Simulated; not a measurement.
**Be: what a guessed cell relaxes into**

The task: take a trial cell of Be to zero force and stress.

Computed with an electronic-structure code (DFT PBE, scalar-relativistic, plane waves, PAW, unless a step's input says otherwise).

## (1) The starting structure

The structure is hexagonal, space group P6/mmm (No. 191). Conventional cell: a = 1.841 Å, b = 1.841 Å, c = 14.000 Å, α = 90.00°, β = 90.00°, γ = 120.00°. Be (site symmetry 6/mmm) has 6 Be at 1.84 Å as nearest neighbours.

As a file:

```
CELL_PARAMETERS angstrom
1.84088 0.00000 0.00000
-0.92044 1.59424 0.00000
0.00000 0.00000 14.00000
ATOMIC_POSITIONS crystal
Be 0.00000 0.00000 0.50000
```

Recipe of the guess: random sheet by layer group and Wyckoff sites. Lengths come from tabulated atomic sizes and are only a guess.

It is a sheet, periodic along a and b, with vacuum along c; volumes and pressures of the box carry no meaning, and space groups named for it are those of the box.

## (2) The guess as it stands, on a coarse mesh

input.yaml

```yaml
crystal:
  lattice:
    - [1.840876, 0.0, 0.0]
    - [-0.920438, 1.594245, 0.0]
    - [0.0, 0.0, 14.0]
  atoms:
    - { symbol: Be, position: [0.0, 0.0, 0.5] }
  periodic: [true, true, false]
basis:
  ecutwfc: 420
kpoints:
  mp_grid: { grid: [12, 12, 1] }
hamiltonian:
  xc: pbe
scf:
  occupations: { method: gaussian, width: 0.1 }
  lower_state_search: "off"
output:
  forces: true
  stress: true
  eigenvalues: true
```

Launch:

```
dft run input.yaml --threads 1 --pin off --max-ram 2560MiB --backend cpu --events-out ev --progress --plain --runs-dir out
```

The log of the run, shortened:

```text
Warning: crystal.periodic: the lattice vector that does not repeat stood 0.000° off the slab's normal, 14.000 Å along it as the deck builds it. The run solves the slab on a vector along the normal, 23.800 Å long, with every atom where it was (on the deck's vector they left 14.00 Å outside [...]
Warning: RAYON_NUM_THREADS=1 ignored (pool sized by the plan → 1); use --threads N
[...]
Pseudopotentials: kind: paw
Pseudopotential: Be, paw, valence charge 2, recommended cutoff 420 eV (normal), Be.paw
Functional definition: PBE
[...]
Crystal: 1 atoms, lattice volume = 69.848 Å³
Basis set: ecut = 420 eV, 1309 PW (Γ), exchange–correlation on 30×30×320 points (8 copies of the dense FFT grid, shifted against one another)
Bands: 5, of which v1, the nominal top of the filled ones, is band 1 counted from 1 (0 counted from 0)
Symmetry: 24 space group operations
Space group: P6/mmm (ITA 191), of the structure as read, at distance tolerance 4.1e-5 Å
k-points: 19 of 144
[...]
SCF iter   1: F=—  HF=-91.419865 eV  |F-HF|=—  |Δ(HF+E_count)|=         —  Δρ=1.62e-3  dr2=1.69e-2  ethr=1.77e-3  ⟨swp⟩=7.2  Hψ=1283  notcnv=0
[...]
SCF iter   6: F=-91.410029 eV  HF=-91.410029 eV  |F-HF|=4.22e-10  |Δ(HF+E_count)|=   1.21e-8  Δρ=6.52e-8  dr2=1.95e-12  ethr=9.06e-12  ⟨swp⟩=5.5  Hψ=802  notcnv=0
[...]
SCF converged after 6 iterations
Free energy (F): -91.410029 eV
[...]
E sigma→0 (E₀):  -91.409293 eV
Entropy (-TS):   -0.001472 eV (-1.472 meV/atom)
Fermi energy:    -4.939051 eV
[...]
--- Forces (eV/Å), atoms counted from 1 ---
  atom   1  Be     0.00000000     0.00000000     0.00000000
[...]
--- 2D stress c σ (N/m, compression-positive) ---
       23.986830      -0.000000       0.000000
       -0.000000      23.986830       0.000000
        0.000000       0.000000       0.000000
  P = ½ c Tr σ = 23.9868 N/m
--- Band table (eV; the first three rows and the last of 19) ---
  k-point 0: bands = ["-12.1186", "-7.3844", "-0.8442 (-0.8451°)", "-0.1993", "0.5724"]
[...]
  ° read free of the cell's end (the report's vacuum.weakly_bound_levels)
```

It took 0.95 s on 1 thread of Intel Xeon at 2.70GHz, shared host; peak memory 0.31 GiB.

The probe gives largest force 0.00 eV/Å, gap on this mesh none (metal). A cheap, loose relaxation comes first.

## (3) Rough relaxation on the coarse mesh

input.yaml, as its differences from that of step 2:

```diff
@@ -21 +21,6 @@
   eigenvalues: true
+relax:
+  adjacent_minimum: "off"
+  f_tol: 0.04
+  max_steps: 70
+  cell: { stress_2d_tol: 0.16 }
```

Launch:

```
dft run input.yaml --threads 1 --pin off --max-ram 2560MiB --backend cpu --events-out ev --progress --plain --runs-dir out
```

The log of the run:

```text
Warning: crystal.periodic: the lattice vector that does not repeat stood 0.000° off the slab's normal, 14.000 Å along it as the deck builds it. The run solves the slab on a vector along the normal, 23.800 Å long, with every atom where it was (on the deck's vector they left 14.00 Å outside them, and the widest stretch free of ions among them is 0.00 Å). A fractional position that the run reports is one of the run's cell, which starts as this one, and not of the deck's: it goes into a deck with that cell's vectors. The slab on that cell runs as it stands in a deck that lists each atom with its symbol and moment, types crystal.periodic and leaves out crystal.checkpoint, crystal.saddle_side, crystal.structure_sha256, crystal.space_group, crystal.setting, crystal.reduce_to_primitive, crystal.supercell, crystal.defects and each atom's wyckoff. Where those keys changed the vectors of the plane, lay the indices of each lattice_plane and lattice_line anew on these rows. Along the normal they count this vector already. An outside_sphere can name other atoms there (type this run's as sites). In the order of the run's atom list the slab is: crystal.lattice: [[1.840876, 0.0, 0.0], [-0.920438, 1.594245, 0.0], [0.0, -0.0, 23.8]]; position: [0.0, 0.0, 0.29411764705882354];
Warning: RAYON_NUM_THREADS=1 ignored (pool sized by the plan → 1); use --threads N
crystal.periodic: the lattice vector that does not repeat stood 0.000° off the slab's normal, 14.000 Å along it as the deck builds it. The run solves the slab on a vector along the normal, 23.800 Å long, with every atom where it was (on the deck's vector they left 14.00 Å outside them, and the widest stretch free of ions among them is 0.00 Å). A fractional position that the run reports is one of the run's cell, which starts as this one, and not of the deck's: it goes into a deck with that cell's vectors. The slab on that cell runs as it stands in a deck that lists each atom with its symbol and moment, types crystal.periodic and leaves out crystal.checkpoint, crystal.saddle_side, crystal.structure_sha256, crystal.space_group, crystal.setting, crystal.reduce_to_primitive, crystal.supercell, crystal.defects and each atom's wyckoff. Where those keys changed the vectors of the plane, lay the indices of each lattice_plane and lattice_line anew on these rows. Along the normal they count this vector already. An outside_sphere can name other atoms there (type this run's as sites). In the order of the run's atom list the slab is: crystal.lattice: [[1.840876, 0.0, 0.0], [-0.920438, 1.594245, 0.0], [0.0, -0.0, 23.8]]; position: [0.0, 0.0, 0.29411764705882354];
Engine: dft, x86_64-unknown-linux-gnu
[... 3 set-up lines as earlier in the session ...]
  parameter kappa = 0.804
  parameter beta = 0.06672455060314922
  exchange = pbe_x(kappa = kappa, mu = beta*pi^2/3)
  correlation = pbe_c(beta = beta)
Crystal: 1 atoms, lattice volume = 69.848 Å³
Basis set: ecut = 420 eV, 1309 PW (Γ), exchange–correlation on 30×30×320 points (8 copies of the dense FFT grid, shifted against one another)
Bands: 5, of which v1, the nominal top of the filled ones, is band 1 counted from 1 (0 counted from 0)
[... 2 set-up lines as earlier in the session ...]
k-points: 19 of 144
Non-local potential: Be, projectors of the file, l = 0: 2, l = 1: 2, l = 2: 1
PAW form: soft (Blöchl's): semilocal exchange-correlation on the pseudo side does not see the compensation charge
PAW one-centre angular grid: Be, 110 points (default); XC on 64 Gauss nodes
Initial density: superposition of atomic densities (neutral atoms: chi_scale 0, normalization atom), corrected by the library's trained network
Initial wavefunctions: pseudopotential atomic-orbital guess
Functional: x = pbe(κ = 0.804, μ = 0.2195149727645171), c = pbe(β = 0.06672455060314922)
SCF iter   1: F=—  HF=-91.419865 eV  |F-HF|=—  |Δ(HF+E_count)|=         —  Δρ=1.62e-3  dr2=1.69e-2  ethr=1.77e-3  ⟨swp⟩=7.2  Hψ=1283  notcnv=0
preconditioner: auto → LDOS  [insulator: Δε(μ)=0.927 eV  Ē_g=12.123 eV  σ=0.100 eV  W_gap=0.83  n_scr=10 (ndim 8)  ℏωp=6.3 eV  f_vac=0.781  D(μ)=0.29/eV (n_scr^D=6)  ε∞_Penn≈1.3  β→1.0]
SCF iter   2: F=—  HF=-91.410260 eV  |F-HF|=—  |Δ(HF+E_count)|=   9.60e-3  Δρ=4.92e-4  dr2=6.21e-4  ethr=8.46e-4  ⟨swp⟩=2.7  Hψ=337  notcnv=0
SCF iter   3: F=—  HF=-91.409977 eV  |F-HF|=—  |Δ(HF+E_count)|=   2.83e-4  Δρ=7.10e-5  dr2=3.00e-6  ethr=3.11e-5  ⟨swp⟩=2.3  Hψ=175  notcnv=0
SCF iter   4: F=—  HF=-91.410029 eV  |F-HF|=—  |Δ(HF+E_count)|=   5.14e-5  Δρ=9.85e-6  dr2=4.53e-8  ethr=1.50e-7  ⟨swp⟩=2.5  Hψ=160  notcnv=0
iter 5 did not close the SCF: its close was put off for the readings that it lacked (scf_convergence_deferred on its scf_iter line)
SCF iter   5: F=-91.410029 eV  HF=-91.410029 eV  |F-HF|=1.25e-8  |Δ(HF+E_count)|=   2.67e-7  Δρ=8.15e-7  dr2=1.81e-10  ethr=2.27e-9  ⟨swp⟩=2.4  Hψ=151  notcnv=0
iter 6 did not close the SCF: its close was put off until two iterations running show no level that it waits for move by more than its bar (scf_convergence_deferred on its scf_iter line)
SCF iter   6: F=-91.410029 eV  HF=-91.410029 eV  |F-HF|=4.22e-10  |Δ(HF+E_count)|=   1.21e-8  Δρ=6.52e-8  dr2=1.95e-12  ethr=9.06e-12  ⟨swp⟩=5.6  Hψ=804  notcnv=0
iter 7 did not close the SCF: its close was put off until two iterations running show no level that it waits for move by more than its bar (scf_convergence_deferred on its scf_iter line)
SCF iter   7: F=-91.410029 eV  HF=-91.410029 eV  |F-HF|=2.73e-12  |Δ(HF+E_count)|=  4.20e-10  Δρ=4.31e-9  dr2=1.98e-14  ethr=1.00e-12  ⟨swp⟩=2.1  Hψ=421  notcnv=0
SCF iter   8: F=-91.410029 eV  HF=-91.410029 eV  |F-HF|=1.28e-13  |Δ(HF+E_count)|=  2.27e-12  Δρ=1.08e-10  dr2=2.35e-17  ethr=1.00e-12  ⟨swp⟩=1.1  Hψ=262  notcnv=0
SCF 1 converged in 8 iterations: F = -91.410029 eV  dr2 = 2.35e-17
relax step   1: F+E_penalty+E_count = -91.41002906 eV  Δ(F+E_penalty+E_count) = +0.000e0 eV  max|allowed force component| = 0.000e0 eV/Å  Δτ_max = 0.0000 Å  P = +23.987 N/m  Ω = 69.848 Å³  fix = [c, alpha, beta]  reactions: c +0.000 N/m  (8 SCF iters, dr2 threshold 1.00e-7 eV, accepted)
Crystal: 1 atoms, lattice volume = 76.652 Å³
Basis set: ecut = 420 eV, 1537 PW (Γ), exchange–correlation on 30×30×320 points (8 copies of the dense FFT grid, shifted against one another)
Initial density: handed on by an earlier stage of this run
Initial wavefunctions: those handed on with the density
iter 1 solved again at ethr=2.68e-3 eV; its pass at ethr=3.10e-3 eV (dr2=5.37e-2 eV) is discarded
SCF iter   1: F=—  HF=-91.761084 eV  |F-HF|=—  |Δ(HF+E_count)|=         —  Δρ=5.31e-3  dr2=5.26e-2  ethr=2.68e-3  ⟨swp⟩=1.1  Hψ=1471  notcnv=0
preconditioner: auto → LDOS  [insulator: Δε(μ)=0.956 eV  Ē_g=11.557 eV  σ=0.100 eV  W_gap=0.84  n_scr=10 (ndim 8)  ℏωp=6.0 eV  f_vac=0.781  D(μ)=0.30/eV (n_scr^D=6)  ε∞_Penn≈1.3  β→1.0]
SCF iter   2: F=—  HF=-91.735928 eV  |F-HF|=—  |Δ(HF+E_count)|=   2.52e-2  Δρ=7.63e-4  dr2=4.78e-4  ethr=2.63e-3  ⟨swp⟩=2.9  Hψ=212  notcnv=0
SCF iter   3: F=—  HF=-91.737656 eV  |F-HF|=—  |Δ(HF+E_count)|=   1.73e-3  Δρ=1.08e-4  dr2=8.89e-6  ethr=2.39e-5  ⟨swp⟩=2.7  Hψ=249  notcnv=0
SCF iter   4: F=—  HF=-91.737739 eV  |F-HF|=—  |Δ(HF+E_count)|=   8.25e-5  Δρ=7.58e-6  dr2=4.42e-8  ethr=5.00e-9  ⟨swp⟩=9.4  Hψ=862  notcnv=0
iter 5 did not close the SCF: its close was put off until two iterations running show no level that it waits for move by more than its bar (scf_convergence_deferred on its scf_iter line)
SCF iter   5: F=-91.737739 eV  HF=-91.737739 eV  |F-HF|=1.16e-9  |Δ(HF+E_count)|=   4.45e-7  Δρ=4.05e-7  dr2=5.12e-11  ethr=2.21e-9  ⟨swp⟩=5.9  Hψ=582  notcnv=0
iter 6 did not close the SCF: its close was put off until two iterations running show no level that it waits for move by more than its bar (scf_convergence_deferred on its scf_iter line)
SCF iter   6: F=-91.737739 eV  HF=-91.737739 eV  |F-HF|=4.73e-11  |Δ(HF+E_count)|=   1.13e-9  Δρ=2.63e-8  dr2=3.46e-13  ethr=2.56e-12  ⟨swp⟩=1.7  Hψ=371  notcnv=0
SCF iter   7: F=-91.737739 eV  HF=-91.737739 eV  |F-HF|=1.99e-13  |Δ(HF+E_count)|=  4.73e-11  Δρ=1.72e-9  dr2=6.20e-15  ethr=1.00e-12  ⟨swp⟩=1.3  Hψ=282  notcnv=0
SCF 2 converged in 7 iterations: F = -91.737739 eV  dr2 = 6.20e-15
relax step   2: F+E_penalty+E_count = -91.73773900 eV  Δ(F+E_penalty+E_count) = -3.277e-1 eV  max|allowed force component| = 0.000e0 eV/Å  Δτ_max = 0.0000 Å  P = +13.455 N/m  Ω = 76.652 Å³  energy of the carried Pulay correction = -1.847e-4 eV  fix = [c, alpha, beta]  reactions: c +0.000 N/m  (7 SCF iters, dr2 threshold 1.00e-7 eV, accepted)
Crystal: 1 atoms, lattice volume = 83.952 Å³
Basis set: ecut = 420 eV, 1657 PW (Γ), exchange–correlation on 30×30×320 points (8 copies of the dense FFT grid, shifted against one another)
iter 1 solved again at ethr=2.12e-3 eV; its pass at ethr=3.10e-3 eV (dr2=4.24e-2 eV) is discarded
SCF iter   1: F=—  HF=-91.935966 eV  |F-HF|=—  |Δ(HF+E_count)|=         —  Δρ=4.39e-3  dr2=4.13e-2  ethr=2.12e-3  ⟨swp⟩=1.0  Hψ=1486  notcnv=0
preconditioner: auto → LDOS  [insulator: Δε(μ)=0.635 eV  Ē_g=10.972 eV  σ=0.100 eV  W_gap=0.83  n_scr=10 (ndim 8)  ℏωp=5.7 eV  f_vac=0.769  D(μ)=0.29/eV (n_scr^D=6)  ε∞_Penn≈1.3  β→1.0]
SCF iter   2: F=—  HF=-91.916453 eV  |F-HF|=—  |Δ(HF+E_count)|=   1.95e-2  Δρ=6.52e-4  dr2=5.87e-4  ethr=2.07e-3  ⟨swp⟩=2.8  Hψ=210  notcnv=0
SCF iter   3: F=—  HF=-91.917443 eV  |F-HF|=—  |Δ(HF+E_count)|=   9.90e-4  Δρ=1.09e-4  dr2=8.96e-6  ethr=2.94e-5  ⟨swp⟩=2.6  Hψ=215  notcnv=0
SCF iter   4: F=—  HF=-91.917531 eV  |F-HF|=—  |Δ(HF+E_count)|=   8.78e-5  Δρ=7.00e-6  dr2=2.77e-8  ethr=5.00e-9  ⟨swp⟩=9.3  Hψ=836  notcnv=0
iter 5 did not close the SCF: its close was put off until two iterations running show no level that it waits for move by more than its bar (scf_convergence_deferred on its scf_iter line)
SCF iter   5: F=-91.917532 eV  HF=-91.917532 eV  |F-HF|=2.32e-9  |Δ(HF+E_count)|=   3.45e-7  Δρ=4.49e-7  dr2=9.88e-11  ethr=1.38e-9  ⟨swp⟩=5.5  Hψ=568  notcnv=0
iter 6 did not close the SCF: its close was put off until two iterations running show no level that it waits for move by more than its bar (scf_convergence_deferred on its scf_iter line)
SCF iter   6: F=-91.917532 eV  HF=-91.917532 eV  |F-HF|=5.30e-11  |Δ(HF+E_count)|=   2.31e-9  Δρ=2.71e-8  dr2=7.73e-13  ethr=4.94e-12  ⟨swp⟩=1.8  Hψ=345  notcnv=0
SCF iter   7: F=-91.917532 eV  HF=-91.917532 eV  |F-HF|=1.28e-13  |Δ(HF+E_count)|=  5.32e-11  Δρ=1.86e-9  dr2=6.16e-15  ethr=1.00e-12  ⟨swp⟩=1.3  Hψ=284  notcnv=0
SCF 3 converged in 7 iterations: F = -91.917532 eV  dr2 = 6.16e-15
relax step   3: F+E_penalty+E_count = -91.91753156 eV  Δ(F+E_penalty+E_count) = -1.798e-1 eV  max|allowed force component| = 0.000e0 eV/Å  Δτ_max = 0.0000 Å  P = +5.855 N/m  Ω = 83.952 Å³  energy of the carried Pulay correction = -3.647e-4 eV  fix = [c, alpha, beta]  reactions: c +0.000 N/m  (7 SCF iters, dr2 threshold 1.00e-7 eV, accepted)
[... 15 lines left out ...]
relax step   4: F+E_penalty+E_count = -91.97519697 eV  Δ(F+E_penalty+E_count) = -5.767e-2 eV  max|allowed force component| = 0.000e0 eV/Å  Δτ_max = 0.0000 Å  P = +1.365 N/m  Ω = 90.312 Å³  energy of the carried Pulay correction = -5.084e-4 eV  fix = [c, alpha, beta]  reactions: c +0.000 N/m  (8 SCF iters, dr2 threshold 1.00e-7 eV, accepted)
[... 13 lines left out ...]
relax step   5: F+E_penalty+E_count = -91.97954015 eV  Δ(F+E_penalty+E_count) = -4.343e-3 eV  max|allowed force component| = 0.000e0 eV/Å  Δτ_max = 0.0000 Å  P = +0.121 N/m  Ω = 92.609 Å³  energy of the carried Pulay correction = -5.576e-4 eV  fix = [c, alpha, beta]  reactions: c +0.000 N/m  (6 SCF iters, dr2 threshold 1.00e-7 eV, accepted)
[... 13 lines left out ...]
relax step   6: F+E_penalty+E_count = -91.98178376 eV  Δ(F+E_penalty+E_count) = -2.244e-3 eV  max|allowed force component| = 0.000e0 eV/Å  Δτ_max = 0.0000 Å  P = +0.185 N/m  Ω = 92.609 Å³  fix = [c, alpha, beta]  reactions: c +0.000 N/m  stress off target by 1.85e-1 N/m on what of the cell is left free  SCF on the basis re-selected at this cell (its energy is not comparable with the rows above)  (6 SCF iters)
[... 13 lines left out ...]
relax step   7: F+E_penalty+E_count = -91.98186670 eV  Δ(F+E_penalty+E_count) = -8.293e-5 eV  max|allowed force component| = 0.000e0 eV/Å  Δτ_max = 0.0000 Å  P = +0.011 N/m  Ω = 92.958 Å³  energy of the carried Pulay correction = -6.531e-6 eV  fix = [c, alpha, beta]  reactions: c +0.000 N/m  (6 SCF iters, dr2 threshold 8.57e-8 eV, accepted)
iter 1 solved again at ethr=1.11e-6 eV; its pass at ethr=3.10e-3 eV (dr2=2.21e-5 eV) is discarded
SCF iter   1: F=—  HF=-91.981827 eV  |F-HF|=—  |Δ(HF+E_count)|=         —  Δρ=1.23e-6  dr2=1.52e-9  ethr=1.11e-6  ⟨swp⟩=3.7  Hψ=1684  notcnv=0
eigensolver tolerance schedule: the retry pair's looser diagonalisation over-reported the residual by 14561.49 of it (diagonalisation noise at an unbounded share of the residual, at the tolerance the schedule requests for it); recorded, not acted on — ethr = c·dr2/N_el stays at c = 1.0e-1
preconditioner: auto → LDOS  [metal: Δε(μ)=0.095 eV  Ē_g=10.641 eV  σ=0.100 eV  W_gap=0.48  n_scr=10 (ndim 8)  ℏωp=5.4 eV  f_vac=0.756  D(μ)=0.74/eV (n_scr^D=8)  β→1.0]
SCF iter   2: F=—  HF=-91.981872 eV  |F-HF|=—  |Δ(HF+E_count)|=   4.55e-5  Δρ=1.03e-6  dr2=1.30e-9  ethr=7.59e-11  ⟨swp⟩=3.9  Hψ=161  notcnv=0
SCF iter   3: F=—  HF=-91.981872 eV  |F-HF|=—  |Δ(HF+E_count)|=   1.03e-9  Δρ=5.04e-7  dr2=3.13e-10  ethr=6.49e-11  ⟨swp⟩=1.2  Hψ=99  notcnv=0
iter 4 met the thresholds in force, and the SCF goes on: an eigenvalue changes by 1.35 meV, over its tolerance of 1.02 meV (output.eigenvalues, Limitations)
SCF iter   4: F=-91.981872 eV  HF=-91.981872 eV  |F-HF|=5.74e-10  |Δ(HF+E_count)|=   2.73e-9  Δρ=8.58e-8  dr2=1.03e-11  ethr=5.12e-12  ⟨swp⟩=6.6  Hψ=697  notcnv=0
SCF iter   5: F=-91.981872 eV  HF=-91.981872 eV  |F-HF|=6.11e-12  |Δ(HF+E_count)|=  5.70e-10  Δρ=5.33e-8  dr2=4.72e-12  ethr=1.00e-12  ⟨swp⟩=2.9  Hψ=370  notcnv=0
SCF 8 converged in 5 iterations: F = -91.981872 eV  dr2 = 4.72e-12
relax step   8: F+E_penalty+E_count = -91.98187230 eV  Δ(F+E_penalty+E_count) = -5.606e-6 eV  max|allowed force component| = 0.000e0 eV/Å  Δτ_max = 0.0000 Å  P = +0.011 N/m  Ω = 92.958 Å³  fix = [c, alpha, beta]  reactions: c +0.000 N/m  stress off target by 1.11e-2 N/m on what of the cell is left free  SCF on the basis re-selected at this cell (its energy is not comparable with the rows above)  (5 SCF iters)
basis re-selected at this cell: Δ(F+E_penalty+E_count) = -5.606e-6 eV, ΔP = +0.000 N/m vs the last step (what re-selecting the basis moved, of the pressure what is left beyond the Pulay correction that the steps carried, after the strain that the cell walked since its last selection, with what the two solves' SCF thresholds leave and, on support functions, any second-order correction that the steps lacked; it is no measure of the basis error at this ecutwfc). This SCF's stress stands 1.11e-2 N/m from its target on what of the cell is left free (relax.cell.stress_2d_tol is 1.60e-1 N/m) and its largest allowed force component is 0.00e0 eV/Å (relax.f_tol is 4.00e-2 eV/Å): within both
SCF converged after 5 iterations
an eigenvalue changed by more than its tolerance at an iteration that met the thresholds in force, so the SCF went on 1 time: the last check found none over its tolerance
Free energy (F): -91.981872 eV
Harris-Foulkes:  -91.981872 eV  (|F-HF|=6.11e-12)
Internal energy: -91.978193 eV  (E = F + TS)
E sigma→0 (E₀):  -91.980033 eV
Entropy (-TS):   -0.003679 eV (-3.679 meV/atom)
Fermi energy:    -5.023127 eV
--- Per-component energies (eV) ---
  E_band       = -15.508796
  E_kinetic    = 18.517681
  E_local      = -493.525054  (includes V_loc(G=0)·N_el)
  E_nonlocal   = 5.177536
  E_hartree    = 237.401121
  E_xc         = -18.405901
  E_vxc        = -18.955425  (∫ρ·V_xc dr)
  E_paw        = -59.663019  (= ΣΔE_a)
  E_vpaw       = -1.525799  (= ΣTr[D̂ρ^β])
  E_aug_tail   = -0.000001  (compensation charges beyond the density's cutoff)
  E_ewald      = 218.519443
  E_smearing   = -0.003679  (= −TS)
  E_closure    = 0.000000  (closes the sum)
  Σ components = -91.981872   (vs F -91.981872, Δ=0.00e0)
--- Forces (eV/Å), atoms counted from 1 ---
  atom   1  Be     0.00000000     0.00000000     0.00000000
  max |Σ_I F_I| component: 0.00e0 eV/Å
--- 2D stress c σ (N/m, compression-positive) ---
        0.011149       0.000000       0.000000
       -0.000000       0.011149       0.000000
        0.000000       0.000000       0.000000
  P = ½ c Tr σ = 0.0111 N/m
--- Band table (eV; the first three rows and the last of 19) ---
  k-point 0: bands = ["-11.4485", "-6.2962", "-0.8432 (-0.8443°)", "-0.1841", "0.5620"]
  k-point 1: bands = ["-11.2370", "-5.9941", "-0.5494 (-0.5504°)", "0.1238", "0.8654"]
  k-point 2: bands = ["-10.6067", "-5.0893", "0.3276 (0.3268°)", "1.0473", "1.7742"]
  k-point 18: bands = ["-2.3079", "-2.3079", "5.4497", "5.6972", "9.9132"]
  ° read free of the cell's end (the report's vacuum.weakly_bound_levels)
--- Relaxed structure (6 steps of the walk, 6 accepted, 2 SCFs on fresh bases) ---
  F+E_penalty+E_count = -91.98187230 eV   max|allowed force component| = 0.000e0 eV/Å   (the final SCF, on the basis selected at the relaxed cell)
  cell:  # Å, volume = 92.9577 Å³
    - [2.123678799141379, -1.0990656546941648e-32, 0.0]
    - [-1.0618393995706894, 1.8391597895348646, 0.0]
    - [0.0, 0.0, 23.8]
  atoms:
    - { symbol: Be, position: [0.0, 0.0, 0.29411764705882354] }
```

Wall time 13 s (1 thread of Intel Xeon at 2.70GHz, shared host); peak memory 0.33 GiB.

The steps of the relaxation:

```
step  energy from step 1 (eV/cell)  largest force component (eV/Å)  area (Å²)
   1                        0.0000                          0.0000      2.935
   2                       -0.3277                          0.0000      3.221
   3                       -0.5075                          0.0000      3.527
   4                       -0.5652                          0.0000      3.795
   5                       -0.5695                          0.0000      3.891
   6                       -0.5718                          0.0000      3.891
   7                       -0.5718                          0.0000      3.906
   8                       -0.5718                          0.0000      3.906
```

Step 1 is the start. The plane-wave basis is chosen anew at steps 6, 8, where the geometry repeats and the energy can jump. The program itself set the box along c to 23.8 Å, to cut off the images.

```
                                                 before            after
                                 a (Å)            1.841            2.124
                                 b (Å)            1.841            2.124
                                 γ (°)            120.0            120.0
                        area (Å²/atom)             2.93             3.91
thickness between outermost nuclei (Å)             0.00             0.00
                 shortest distance (Å)            1.841            2.124
                           layer group  p6/mmm (No. 80)  p6/mmm (No. 80)
```

[end of part 1 of 2]
